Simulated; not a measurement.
# LuAlP2 (ordered alloy on rocksalt lattice): the dielectric function from several functionals

Aim: the dielectric function of LuAlP2 (ordered alloy on rocksalt lattice) in the independent-particle picture, and how it depends on the functional. Plan: optics with PBE on 6×6×6; optics with r2SCAN on 6×6×6.

Computed with an electronic-structure code (plane waves, PAW; no local fields, no excitons, unless a step's input says otherwise).

2 further runs of the same task are left out: 2 that didn't finish. Runs told in other sessions of the task aren't counted.

## 1. The structure to begin with

The structure is trigonal, space group R-3m (No. 166). The conventional cell has a = 3.753 Å, b = 3.753 Å, c = 18.260 Å, α = 90.00°, β = 90.00°, γ = 120.00°. Around Al (site symmetry -3m) lie 6 P at 2.56 Å. Around Lu (site symmetry -3m) lie 6 P at 2.74 Å. P (site symmetry 3m) has 3 Al at 2.56 Å and 3 Lu at 2.74 Å in its first shell of neighbours.

Coordinates:

```
CELL_PARAMETERS angstrom
1.87627 1.08327 6.08683
-1.87627 1.08327 6.08683
0.00000 -2.16653 6.08683
ATOMIC_POSITIONS crystal
Al 0.00000 0.00000 0.00000
Lu 0.50000 0.50000 0.50000
P 0.25887 0.25887 0.25887
P 0.74113 0.74113 0.74113
```

Cell and atoms come from an earlier r2SCAN relaxation. No run includes spin-orbit coupling, which matters for Lu.

## 2. Optics, PBE

input.yaml

```yaml
crystal:
  lattice:
    - [1.8762713707, 1.083265781, 6.0868318965]
    - [-1.8762713707, 1.083265781, 6.0868318965]
    - [0.0, -2.1665315619, 6.0868318965]
  atoms:
    - { symbol: Al, position: [1.0, 0.0, 0.0] }
    - { symbol: Lu, position: [0.5, 0.5, 0.5] }
    - { symbol: P, position: [0.2588714076, 0.2588714076, 0.2588714076] }
    - { symbol: P, position: [0.7411285924, 0.7411285924, 0.7411285924] }
kpoints:
  mp_grid: { grid: [6, 6, 6] }
hamiltonian:
  xc: pbe
scf:
  occupations: { method: fermi_dirac, width: 0.02 }
output:
  optics:
    e_range: [0, 12]
    de: 0.05
    sigma: 0.1
    bands: { spectra_wanted_up_to: 12 }
```

The run is started by

```bash
> dft run input.yaml --threads 4 --pin off --max-ram 3686MiB --backend cpu --events-out ev --progress --plain --runs-dir out
```

What it wrote:

```text
Warning: RAYON_NUM_THREADS=4 ignored (pool sized by the plan → 4); use --threads N
basis.fft_grid_basis auto: the FFT boxes are laid along the combinations [[1, 0, -1], [0, 1, -1], [0, 0, 1]] of the cell's own vectors, 3.753, 3.753 and 6.461 Å long. The dense box has 27×27×45 points. Along the cell's own vectors, as sized, it would have 45×45×45, 2.78 times as many. Of the 12 symmetry operations that the crystal satisfies within crystal.symmetry.tolerance (time reversal apart; of a slab, those that keep its plane) the dense box along the cell's own vectors carries 12, and the one as laid loses 8 of those. basis.fft_grid_basis: typed keeps the cell's own vectors: state it where this run's energies or levels are differenced outside the engine with another run's, or held beside a run that keeps those vectors.
Engine: dft, aarch64-unknown-linux-gnu
Pseudopotentials: kind: paw
Pseudopotential: Al, paw, valence charge 3, recommended cutoff 420 eV (normal), Al.paw
Pseudopotential: Lu, paw, valence charge 25, recommended cutoff 420 eV (normal), Lu.paw
Pseudopotential: P, paw, valence charge 5, recommended cutoff 420 eV (normal), P.paw
Functional definition: PBE
  parameter kappa = 0.804
  parameter beta = 0.06672455060314922
  exchange = pbe_x(kappa = kappa, mu = beta*pi^2/3)
  correlation = pbe_c(beta = beta)
Crystal: 4 atoms, lattice volume = 74.229 Å³
Basis set: ecut = 420 eV, 1443 PW (Γ), FFT grids on a1−a3, a2−a3, a3
Bands: 23, of which v1, the nominal top of the filled ones, is band 19 counted from 1 (18 counted from 0)
Symmetry: 12 space group operations
Space group: R-3m (ITA 166), of the structure as read, at distance tolerance 4.2e-5 Å
k-points: 32 of 216
Non-local potential: Al, projectors of the file, l = 0: 2, l = 1: 2, l = 2: 1
Non-local potential: Lu, projectors of the file, l = 0: 3, l = 1: 2, l = 2: 2, l = 3: 3
Non-local potential: P, projectors of the file, l = 0: 2, l = 1: 2, l = 2: 2
PAW form: soft (Blöchl's): semilocal exchange-correlation on the pseudo side does not see the compensation charge
PAW one-centre angular grid: Al, 110 points (default); XC on 64 Gauss nodes
PAW one-centre angular grid: Lu, 590 points (default); XC on 64 Gauss nodes
PAW one-centre angular grid: P, 110 points (default); XC on 64 Gauss nodes
Initial density: superposition of atomic densities (neutral atoms: chi_scale 0, normalization atom), corrected by the library's trained network
Initial wavefunctions: pseudopotential atomic-orbital guess
Functional: x = pbe(κ = 0.804, μ = 0.2195149727645171), c = pbe(β = 0.06672455060314922)
SCF iter   1: F=—  HF=-16784.724280 eV  |F-HF|=—  |Δ(HF+E_count)|=         —  Δρ=1.90e-3  dr2=7.05e-3  ethr=1.77e-3  ⟨swp⟩=7.2  Hψ=3991  notcnv=0
preconditioner: auto → Kerker (q_TF=auto, 2.440 Å⁻¹)  [metal: Δε(μ)=0.033 eV  Ē_g=7.420 eV  σ=0.020 eV  W_gap=0.36  n_scr=22 (ndim 8)  ℏωp=23.6 eV  f_vac=0.000  D(μ)=0.58/eV (n_scr^D=2)]
SCF iter   2: F=—  HF=-16784.723020 eV  |F-HF|=—  |Δ(HF+E_count)|=   1.26e-3  Δρ=1.11e-3  dr2=3.01e-3  ethr=1.86e-5  ⟨swp⟩=2.2  Hψ=1697  notcnv=0
SCF iter   3: F=—  HF=-16784.722703 eV  |F-HF|=—  |Δ(HF+E_count)|=   3.16e-4  Δρ=8.00e-4  dr2=9.51e-4  ethr=7.91e-6  ⟨swp⟩=2.2  Hψ=1255  notcnv=0
SCF iter   4: F=—  HF=-16784.722423 eV  |F-HF|=—  |Δ(HF+E_count)|=   2.81e-4  Δρ=2.88e-4  dr2=9.48e-5  ethr=2.50e-6  ⟨swp⟩=2.1  Hψ=1157  notcnv=0
SCF iter   5: F=—  HF=-16784.722414 eV  |F-HF|=—  |Δ(HF+E_count)|=   8.83e-6  Δρ=1.55e-4  dr2=1.58e-5  ethr=2.49e-7  ⟨swp⟩=2.0  Hψ=1339  notcnv=0
SCF iter   6: F=—  HF=-16784.722402 eV  |F-HF|=—  |Δ(HF+E_count)|=   1.20e-5  Δρ=2.60e-5  dr2=8.11e-7  ethr=4.16e-8  ⟨swp⟩=2.5  Hψ=1407  notcnv=0
SCF iter   7: F=—  HF=-16784.722400 eV  |F-HF|=—  |Δ(HF+E_count)|=   1.27e-6  Δρ=1.03e-5  dr2=8.67e-8  ethr=2.13e-9  ⟨swp⟩=2.0  Hψ=1217  notcnv=0
SCF iter   8: F=—  HF=-16784.722401 eV  |F-HF|=—  |Δ(HF+E_count)|=   2.77e-8  Δρ=4.03e-6  dr2=9.94e-9  ethr=2.28e-10  ⟨swp⟩=2.0  Hψ=1314  notcnv=0
SCF iter   9: F=—  HF=-16784.722401 eV  |F-HF|=—  |Δ(HF+E_count)|=   6.16e-9  Δρ=6.69e-7  dr2=4.42e-10  ethr=2.61e-11  ⟨swp⟩=2.2  Hψ=1331  notcnv=0
SCF iter  10: F=—  HF=-16784.722401 eV  |F-HF|=—  |Δ(HF+E_count)|=   1.14e-9  Δρ=2.12e-7  dr2=2.50e-11  ethr=1.16e-12  ⟨swp⟩=3.0  Hψ=1643  notcnv=0
SCF iter  11: F=-16784.722401 eV  HF=-16784.722401 eV  |F-HF|=1.09e-11  |Δ(HF+E_count)|=  3.64e-12  Δρ=3.99e-8  dr2=1.50e-12  ethr=1.00e-12  ⟨swp⟩=4.3  Hψ=2503  notcnv=0
SCF 1 converged in 11 iterations: F = -16784.722401 eV  dr2 = 1.50e-12
NSCF: frozen V_eff on 32 k-points
Optics k sum: 0 of 32 k-points
[...]
output.optics: what the bands over the 45 summed would add to eps1, eps2 and the energy-loss function is held between a lower and an upper bound (7 Lanczos steps). eps1, eps2 and their loss function (loss_summed_bands) are given on every row as the summed bands alone make them. Along an axis, on a row where the two bounds hold the loss function to about 1 % of the greater of itself and 0.5 % of |1/eps|, its cell (loss_completed) is given, with the completed eps1 and eps2 that it is formed of (a cell that is left empty reads nan in the table and null in the record). The two bounds hold it so along every axis on all 240 rows up to 12.000 eV. The run works to bound the rows up to 12.000 eV and no higher ones: a peak of the loss function over that energy may be left empty with no warning. To have the run work for it, set output.optics.bands.spectra_wanted_up_to to a higher energy. perfect_screening_sum, loss_f_sum_n_eff and, beside carriers, perfect_screening_limit are those of loss_summed_bands: over the bounded function the two sums would run over rows that are not all bounded, and lack what the bands left out lay past the top of the energy grid. Bounded is said of the bands left out alone, which are those that the basis at basis.ecutwfc holds: it says nothing of that cutoff, of the k-point mesh, of what the sum inside its cells errs by (eps2_relative_error), of the factors of all_electron_strengths, nor of how far the SCF is converged. The bands left out are taken at the k-points, and what their mean over the points' cells stands off that by is in neither bound: the run's estimate of it, which the test of a row counts in, is 0.03 % of |eps| at the most among the values given; where the mean stood off by over 0.5 % the points' spread read 0.1 to 3 times that
SCF converged after 11 iterations
Free energy (F): -16784.722401 eV
Harris-Foulkes:  -16784.722401 eV  (|F-HF|=1.09e-11)
Internal energy: -16784.721682 eV  (E = F + TS)
E sigma→0 (E₀):  -16784.722041 eV
Entropy (-TS):   -0.000718 eV (-0.180 meV/atom)
Fermi energy:    10.851399 eV
--- Per-component energies (eV) ---
  E_band       = -0.811437
  E_kinetic    = 586.479931
  E_local      = -8470.919048  (includes V_loc(G=0)·N_el)
  E_nonlocal   = 652.886614
  E_hartree    = 3654.335160
  E_xc         = -383.863906
  E_vxc        = -412.790556  (∫ρ·V_xc dr)
  E_paw        = -8979.537072  (= ΣΔE_a)
  E_vpaw       = 334.861345  (= ΣTr[D̂ρ^β])
  E_aug_tail   = 0.000041  (compensation charges beyond the density's cutoff)
  E_ewald      = -3844.103403
  E_smearing   = -0.000718  (= −TS)
  E_closure    = -0.000000  (closes the sum)
  Σ components = -16784.722401   (vs F -16784.722401, Δ=0.00e0)
--- Band table (eV; the first three rows and the last of 32) ---
  k-point 0: bands = ["-45.0894", "-15.8788", "-15.7125", "-15.7125", "-1.4476", "1.1806", "4.8530", "6.1067", "6.1068", "6.1068", "6.1292", "6.1507", "6.1507", "6.1908", "9.2630", "9.2630", "10.8662", "10.8662", "11.4495", "12.8537", "13.2301", "13.2301", "13.9812"]
  k-point 1: bands = ["-45.0878", "-15.8690", "-15.7625", "-15.7239", "-1.0889", "1.2430", "5.2804", "6.1015", "6.1146", "6.1218", "6.1334", "6.1492", "6.1566", "6.1760", "8.0665", "8.9891", "9.2606", "10.4910", "10.5784", "12.7202", "13.0472", "14.1854", "14.1920"]
  k-point 2: bands = ["-45.0846", "-15.8616", "-15.8483", "-15.7467", "-0.1528", "1.3999", "5.5776", "6.0888", "6.1267", "6.1354", "6.1474", "6.1476", "6.1553", "6.2219", "6.7753", "7.3082", "8.3776", "9.3251", "10.3293", "12.3665", "12.6333", "14.2045", "15.2194"]
  k-point 31: bands = ["-45.0894", "-15.8798", "-15.7125", "-15.7125", "-0.8973", "0.0415", "5.9619", "6.1048", "6.1048", "6.1259", "6.1505", "6.1505", "6.1908", "7.6399", "7.8082", "9.4871", "9.4871", "10.5637", "10.5637", "12.9978", "13.0608", "13.0608", "14.2847"]
```

Run time: 51 s. Hardware: 4 threads of Arm Neoverse V2, shared host; peak memory 0.97 GiB.

optics.tsv begins:

```
# eps2_relative_error = 0.0026
# drude_weight_relative_error = 0.0649
# drude_damping_ev = 0e0
# drude_plasma_energy_squared_ev2(xx yy zz xy xz yz) = 1.961145 1.961145 4.951598 0.000000 0.000000 0.000000
# drude_plasma_energy_ev(xx yy zz) = 1.400409 1.400409 2.225219
# f_sum_n_eff(xx yy zz) = 21.958944 21.958944 21.946307 of n_electrons = 38.000000
# n_bands = 45
# n_bands_set_by = photon_energy
# valid_up_to_ev = 18.472074
```

The dielectric function from optics.tsv (yy equals xx), one row in 6 (narrow peaks fall between the rows):

```
E (eV)  ε₂ xx  ε₂ zz    ε₁ xx     ε₁ zz
  0.05   0.19   1.44  -764.22  -1956.40
  0.35   3.17   5.32     4.27    -20.59
  0.65   1.46   1.56    12.03      7.30
  0.95   0.11   1.16    17.36     16.07
  1.25   1.07   4.81    22.59     24.77
  1.55   7.79  11.90    28.35     21.85
  1.85  15.25  16.47    25.06     26.66
  2.15  16.54  21.42    15.84      8.74
  2.45  19.71  14.42    20.83     10.41
  2.75  24.59  16.89     9.14     12.04
  3.05  17.39  17.64     5.50      9.39
  3.35  16.98  18.94     7.58      7.48
  3.65  19.47  17.66     4.48      7.14
  3.95  16.32  20.77     2.13      2.13
  4.25  14.77  17.31     2.76     -0.34
  4.55  17.70  16.33     2.32     -0.64
  4.85  16.49  17.26    -1.17     -3.26
  5.15  17.46  14.46    -4.72     -6.32
  5.45  12.46  10.32    -6.12     -6.37
  5.75  10.51   9.30    -6.57     -6.38
  6.05   8.37   7.24    -6.05     -5.91
  6.35   7.54   6.35    -5.80     -5.63
  6.65   6.56   4.98    -5.90     -5.03
  6.95   5.09   4.31    -5.74     -3.80
  7.25   3.88   5.26    -4.72     -3.34
  7.55   3.62   4.61    -4.09     -4.07
  7.85   3.28   3.32    -3.53     -4.03
  8.15   3.25   2.93    -3.22     -3.25
  8.45   2.96   2.66    -3.23     -2.89
  8.75   2.60   2.66    -2.91     -2.41
  9.05   2.53   2.79    -2.67     -2.56
  9.35   2.40   2.39    -2.71     -2.48
  9.65   2.07   2.34    -2.62     -2.30
  9.95   1.89   2.01    -2.52     -2.44
 10.25   1.53   1.81    -2.56     -2.50
 10.55   1.12   1.29    -2.16     -2.17
 10.85   1.12   1.26    -1.86     -1.84
 11.15   0.93   1.10    -1.76     -1.73
 11.45   0.81   1.13    -1.53     -1.55
 11.75   0.73   0.97    -1.33     -1.57
```

Tallest peaks of ε₂ (mean of the periodic axes): 22.3 at 2.00 eV, 22.4 at 2.70 eV, 18.9 at 3.70 eV.

(Part 1 of 2 ends here.)
